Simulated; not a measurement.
# Li5Y3: one candidate of a structure search, part 2 of 2

Aim: relax a trial structure of Li5Y3 and see where it ends.

DFT PBE, scalar-relativistic, plane waves, PAW. Earlier steps stand in the parts before.

### Step 4. Full relaxation

The end of the coarse run is made exact in the group found at a tolerance of 0.06 Å and reduced to its primitive cell.

Input file input.yaml:

```yaml
crystal:
  lattice:
    - [5.9950180661, 0.0, 0.0]
    - [0.0, 5.9950180661, 0.0]
    - [0.0, 0.0, 5.9950180661]
  atoms:
    - { symbol: Li, position: [0.5, 0.0, 0.0] }
    - { symbol: Li, position: [0.0, 0.5, 0.0] }
    - { symbol: Li, position: [0.0, 0.0, 0.5] }
    - { symbol: Li, position: [0.0, 0.0, 0.0] }
    - { symbol: Li, position: [0.5, 0.5, 0.5] }
    - { symbol: "Y", position: [0.0, 0.5, 0.5] }
    - { symbol: "Y", position: [0.5, 0.0, 0.5] }
    - { symbol: "Y", position: [0.5, 0.5, 0.0] }
basis:
  ecutwfc: 420
kpoints:
  mp_grid: { grid: [6, 6, 6] }
hamiltonian:
  xc: pbe
scf:
  occupations: { method: gaussian, width: 0.1 }
output:
  forces: true
  stress: true
  eigenvalues: true
  write_density: true
  write_potential: true
  elf: true
  volumetric_format: npy
relax:
  adjacent_minimum: "off"
  f_tol: 0.01
  max_steps: 80
  cell: { stress_tol: 0.05 }
```

Started as:

```bash
dft run input.yaml --threads 1 --pin off --max-ram 2048MiB --backend cpu --events-out ev --progress --plain --runs-dir out
```

What it wrote, shortened:

```text
Warning: RAYON_NUM_THREADS=1 ignored (pool sized by the plan → 1); use --threads N
[...]
Pseudopotentials: kind: paw
Pseudopotential: Li, paw, valence charge 3, recommended cutoff 420 eV (normal), Li.paw
Pseudopotential: Y, paw, valence charge 11, recommended cutoff 420 eV (normal), Y.paw
Functional definition: PBE
[...]
Crystal: 8 atoms, lattice volume = 215.462 Å³
Basis set: ecut = 420 eV, 4169 PW (Γ), exchange–correlation on 90×90×90 points (8 copies of the dense FFT grid, shifted against one another)
Bands: 32, of which v1, the nominal top of the filled ones, is band 24 counted from 1 (23 counted from 0)
Symmetry: 48 space group operations
Space group: Pm-3m (ITA 221), of the structure as read, at distance tolerance 6.0e-5 Å
k-points: 20 of 216
[...]
SCF iter   1: F=—  HF=-12565.555778 eV  |F-HF|=—  |Δ(HF+E_count)|=         —  Δρ=3.38e-3  dr2=5.45e-2  ethr=1.77e-3  ⟨swp⟩=6.0  Hψ=2772  notcnv=0
[...]
        0.000000       0.000000       0.041009
  P = ⅓ Tr σ = 0.0410 GPa (0.410 kbar)
--- Band table (eV; the first three rows and the last of 20) ---
[...]
--- Relaxed structure (1 steps of the walk, 1 accepted, 1 SCFs on fresh bases) ---
  F+E_penalty+E_count = -12565.54678511 eV   max|allowed force component| = 1.523e-28 eV/Å   (the final SCF, on the basis selected at the relaxed cell)
  cell:  # Å, volume = 215.4624 Å³
    - [5.9950180661, 0.0, 0.0]
    - [0.0, 5.9950180661, 0.0]
    - [0.0, 0.0, 5.9950180661]
  atoms:
    - { symbol: Li, position: [0.49999999999999994, 0.0, 0.0] }
    - { symbol: Li, position: [0.0, 0.49999999999999994, 0.0] }
    - { symbol: Li, position: [0.0, 0.0, 0.49999999999999994] }
    - { symbol: Li, position: [0.0, 0.0, 0.0] }
    - { symbol: Li, position: [0.49999999999999994, 0.49999999999999994, 0.49999999999999994] }
    - { symbol: Y, position: [0.0, 0.49999999999999994, 0.49999999999999994] }
    - { symbol: Y, position: [0.49999999999999994, 0.0, 0.49999999999999994] }
    - { symbol: Y, position: [0.49999999999999994, 0.49999999999999994, 0.0] }
```

Run time: 18 s. Hardware: 1 thread of Arm Neoverse V2, shared host; peak memory 0.47 GiB.

Step by step:

```
step  E - E(step 1) (eV/cell)  largest force component (eV/Å)  pressure (GPa)  volume (Å³)
   1                   0.0000                          0.0000            0.04       215.46
   2                   0.0000                          0.0000            0.04       215.46
```

Step 1 is the start. Step 2 repeats the geometry before it on a plane-wave basis chosen anew for that cell, so its energy need not be comparable with the rows above.

|  | before | after | change |
| --- | --- | --- | --- |
| a (Å) | 5.995 | 5.995 | 0.0 % |
| b (Å) | 5.995 | 5.995 | 0.0 % |
| c (Å) | 5.995 | 5.995 | 0.0 % |
| volume (Å³/atom) | 26.93 | 26.93 | 0.0 % |
| shortest distance (Å) | 2.998 | 2.998 | 0.0 % |
| space group (0.01 Å) | Pm-3m | Pm-3m | same |

The run keeps the 48 symmetry operations of the start, so it could not have lowered the symmetry.

Density in a lattice plane of the grid's cell (edges 6.00 and 6.00 Å, at 0.000 of the third edge), which holds Li and Y.

Ten even steps from '0' (0.04 e/Å³) to '9' (9.48 e/Å³):
```
420000000002420000000002
000000000000000000000000
000000000000000000000000
000000000000000000000000
000000000000000000000000
000000000000000000000000
000000000000000000000000
000000000012221000000000
420000000123332100000002
961000000133333100000016
420000000123332100000002
000000000012221000000000
000000000000000000000000
000000000000000000000000
000000000000000000000000
000000000000000000000000
000000000000000000000000
000000000000000000000000
420000000002420000000002
961000000016961000000016
```
Columns run along the first of these edges and rows up along the second, over one cell in 24 and 20 even steps from the bottom left corner. Atoms in the plane (fractional): Li at (0.50, 0.00), Li at (0.00, 0.50), Li at (0.00, 0.00), Y at (0.50, 0.50).

ELF in the same plane.

Values, 12 rows by 12 columns:
```
0.61 0.12 0.12 0.50 0.24 0.09 0.51 0.09 0.24 0.50 0.12 0.12
0.05 0.12 0.43 0.56 0.53 0.22 0.09 0.22 0.53 0.56 0.43 0.12
0.44 0.50 0.56 0.51 0.31 0.15 0.11 0.15 0.31 0.51 0.56 0.50
0.08 0.24 0.53 0.31 0.10 0.28 0.51 0.28 0.10 0.31 0.53 0.24
0.55 0.09 0.22 0.15 0.28 0.83 0.81 0.83 0.28 0.15 0.22 0.09
0.99 0.51 0.09 0.11 0.51 0.81 0.34 0.81 0.51 0.11 0.09 0.51
0.55 0.09 0.22 0.15 0.28 0.83 0.81 0.83 0.28 0.15 0.22 0.09
0.08 0.24 0.53 0.31 0.10 0.28 0.51 0.28 0.10 0.31 0.53 0.24
0.44 0.50 0.56 0.51 0.31 0.15 0.11 0.15 0.31 0.51 0.56 0.50
0.05 0.12 0.43 0.56 0.53 0.22 0.09 0.22 0.53 0.56 0.43 0.12
0.61 0.12 0.12 0.50 0.24 0.09 0.51 0.09 0.24 0.50 0.12 0.12
1.00 0.61 0.05 0.44 0.08 0.55 0.99 0.55 0.08 0.44 0.05 0.61
```
Columns run along the first of these edges and rows up along the second, over one cell in 12 and 12 even steps from the bottom left corner. Atoms in the plane (fractional): Li at (0.50, 0.00), Li at (0.00, 0.50), Li at (0.00, 0.00), Y at (0.50, 0.50).

Both are smooth fields of the valence electrons: close to the nuclei they are not physical.

Outside the cores ELF peaks at 0.70 between the atoms, 1.7 Å from Li.

### Step 5. Outcome

What follows sums up all 2 parts. Changes of volume or cell count from the first structure of part 1.

```
                              quantity                                                                      value
symmetry at the end (tolerance 0.05 Å)                                                space group Pm-3m (No. 221)
                     conventional cell  a = 5.995 Å, b = 5.995 Å, c = 5.995 Å, α = 90.00°, β = 90.00°, γ = 90.00°
                                volume                                                              26.93 Å³/atom
              energy over the elements                                                              +0.49 eV/atom
                       gap on the mesh                                                               none (metal)
```

**Reading.** The space group Pm-3m (No. 221) is kept, and the volume per atom grows by 124.6 % from the first guess. With a positive formation energy it can't be a ground state. No finished test with a distortion of lower symmetry is shown, so the end may be a saddle point.
